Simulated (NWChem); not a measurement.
# Atomisation of C3H7O

```xyz
11

C      1.3078    -0.6566     0.1313
C      0.0134    -0.0036    -0.2151
C     -1.2971    -0.6365     0.1266
O      0.0810     1.3697    -0.1571
H      1.5259    -0.6068     1.2214
H      1.3041    -1.7198    -0.1548
H      2.1440    -0.1573    -0.3841
H     -2.1334    -0.1654    -0.4227
H     -1.5393    -0.5561     1.2108
H     -1.2994    -1.7076    -0.1282
H     -0.7941     1.7358    -0.3423
```
Charge 0, spin multiplicity 2.

The numbers come from NWChem runs, not from measurements. Structure: optimised with UB3LYP/def2-SVP, a minimum by its harmonic frequencies. It is one conformer; others weren't searched.

Basis set: def2-TZVP. The atomisation energy is electronic alone: no zero-point, thermal, spin-orbit or counterpoise terms. No value is extrapolated to the basis-set limit. Free atoms are single determinants with multiplicities C 3, O 3, H 2. Correlated methods freeze the same cores in atoms and molecule, 4 orbitals in all.

| method | atomisation energy (kcal/mol) | relative cost |
|---|---|---|
| LDA (SVWN5) | 1155.2 | 1 |
| BHandHLYP | 974.8 | under 3 |
| PBE | 1027.2 | under 3 |
| BP86 | 1037.3 | under 3 |
| PBE0 | 1010.2 | under 3 |
| B3LYP | 1002.0 | under 3 |
| HF | 742.6 | under 3 |
| MP2 | 980.5 | 4 |
| CAM-B3LYP | 1009.5 | 6 |

The values span 412.6 kcal/mol, from HF (lowest) to LDA (SVWN5) (highest). Relative cost: rough, from shared machines, SCF included, LDA (SVWN5) = 1. Costs are the molecule's.

B3LYP has NWChem's definition, with VWN1-RPA local correlation. GW and range-separated runs recompute their integrals, the others keep them in memory, which bears on the times. The structure started from a generated list of species. No SCF solution was tested for a lower state. Open-shell Hartree-Fock references start from PBE0 orbitals; any time given for them includes that run.
